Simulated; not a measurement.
# Be2CdTe3: a trial structure relaxed

Where does this trial cell of Be2CdTe3 go when cell and atoms are let free?

Program: an electronic-structure code. Level of theory: DFT PBE, scalar-relativistic, plane waves, PAW. These are calculated values, not measurements.

## Step 1: Starting point

It takes space group P6/mmm (No. 191, hexagonal). The conventional cell has a = 6.304 Å, b = 6.304 Å, c = 3.819 Å, α = 90.00°, β = 90.00°, γ = 120.00°. Around Be (site symmetry -6m2) lie 6 Te at 2.64 Å. Cd (site symmetry 6/mmm) has 6 Be at 3.64 Å and 12 Te at 3.69 Å and 2 Cd at 3.82 Å in its first shell of neighbours. Te (site symmetry mmm) is surrounded by 4 Be at 2.64 Å and 4 Te at 3.15 Å and 4 Cd at 3.69 Å.

Structure file:

```
Be Cd Te
1.0
     6.30423    0.00000    0.00000
    -3.15212    5.45962    0.00000
     0.00000    0.00000    3.81921
Be Cd Te
2 1 3
Direct
  0.33333 0.66667 0.00000
  0.66667 0.33333 0.00000
  0.00000 0.00000 0.00000
  0.50000 0.00000 0.50000
  0.50000 0.50000 0.50000
  0.00000 0.50000 0.50000
```

A structure generator made this guess: species swapped into a database cell of YbCo3B2 (P6/mmm, No. 191), with Cd on the Yb sites, Te on the Co sites and Be on the B sites. Its size is a rough estimate.

## Step 2: A first look at the guess

input.yaml reads:

```yaml
crystal:
  lattice:
    - [6.30423193, 0.0, 0.0]
    - [-3.15211597, 5.459625, 0.0]
    - [0.0, 0.0, 3.8192136]
  atoms:
    - { symbol: Be, position: [0.33333333, 0.66666667, 0.0] }
    - { symbol: Be, position: [0.66666667, 0.33333333, 0.0] }
    - { symbol: Cd, position: [0.0, 0.0, 0.0] }
    - { symbol: Te, position: [0.5, 0.0, 0.5] }
    - { symbol: Te, position: [0.5, 0.5, 0.5] }
    - { symbol: Te, position: [0.0, 0.5, 0.5] }
basis:
  ecutwfc: 420
kpoints:
  mp_grid: { grid: [3, 3, 4] }
hamiltonian:
  xc: pbe
scf:
  occupations: { method: gaussian, width: 0.1 }
  lower_state_search: "off"
output:
  forces: true
  stress: true
  eigenvalues: true
```

The run is started by

```console
dft run input.yaml --threads 1 --pin off --max-ram 2560MiB --backend cpu --events-out ev --progress --plain --runs-dir out
```

Standard output, shortened:

```text
Warning: RAYON_NUM_THREADS=1 ignored (pool sized by the plan → 1); use --threads N
[...]
Pseudopotentials: kind: paw
Pseudopotential: Be, paw, valence charge 2, recommended cutoff 420 eV (normal), Be.paw
Pseudopotential: Cd, paw, valence charge 20, recommended cutoff 420 eV (normal), Cd.paw
Pseudopotential: Te, paw, valence charge 16, recommended cutoff 420 eV (normal), Te.paw
Functional definition: PBE
[...]
Crystal: 6 atoms, lattice volume = 131.453 Å³
Basis set: ecut = 420 eV, 2617 PW (Γ), exchange–correlation on 90×90×54 points (8 copies of the dense FFT grid, shifted against one another)
Bands: 44, of which v1, the nominal top of the filled ones, is band 36 counted from 1 (35 counted from 0)
[...]
SCF converged after 7 iterations
Free energy (F): -29376.708563 eV
[...]
E sigma→0 (E₀):  -29376.701834 eV
Entropy (-TS):   -0.013457 eV (-2.243 meV/atom)
Fermi energy:    10.590905 eV
[...]
--- Forces (eV/Å), atoms counted from 1 ---
  atom   1  Be    -0.00000000    -0.00000000     0.00000000
  atom   2  Be     0.00000000     0.00000000     0.00000000
  atom   3  Cd     0.00000000    -0.00000000     0.00000000
  atom   4  Te     0.00000000    -0.00000000     0.00000000
  atom   5  Te    -0.00000000    -0.00000000     0.00000000
  atom   6  Te    -0.00000000     0.00000000     0.00000000
[...]
--- Stress (GPa, compression-positive) ---
       12.373312       0.000000       0.000000
        0.000000      12.373312       0.000000
        0.000000       0.000000      -2.359535
  P = ⅓ Tr σ = 7.4624 GPa (74.624 kbar)
--- Band table (eV; the first three rows and the last of 9) ---
[...]
```

It took 4 s on 1 thread of Arm Neoverse V2, shared host; peak memory 0.38 GiB.

The probe gives pressure 7.5 GPa, largest force 0.00 eV/Å, gap on this mesh none (metal). A guess like this is first relaxed loosely on the coarse mesh.

(Part 1 of 3 ends here.)
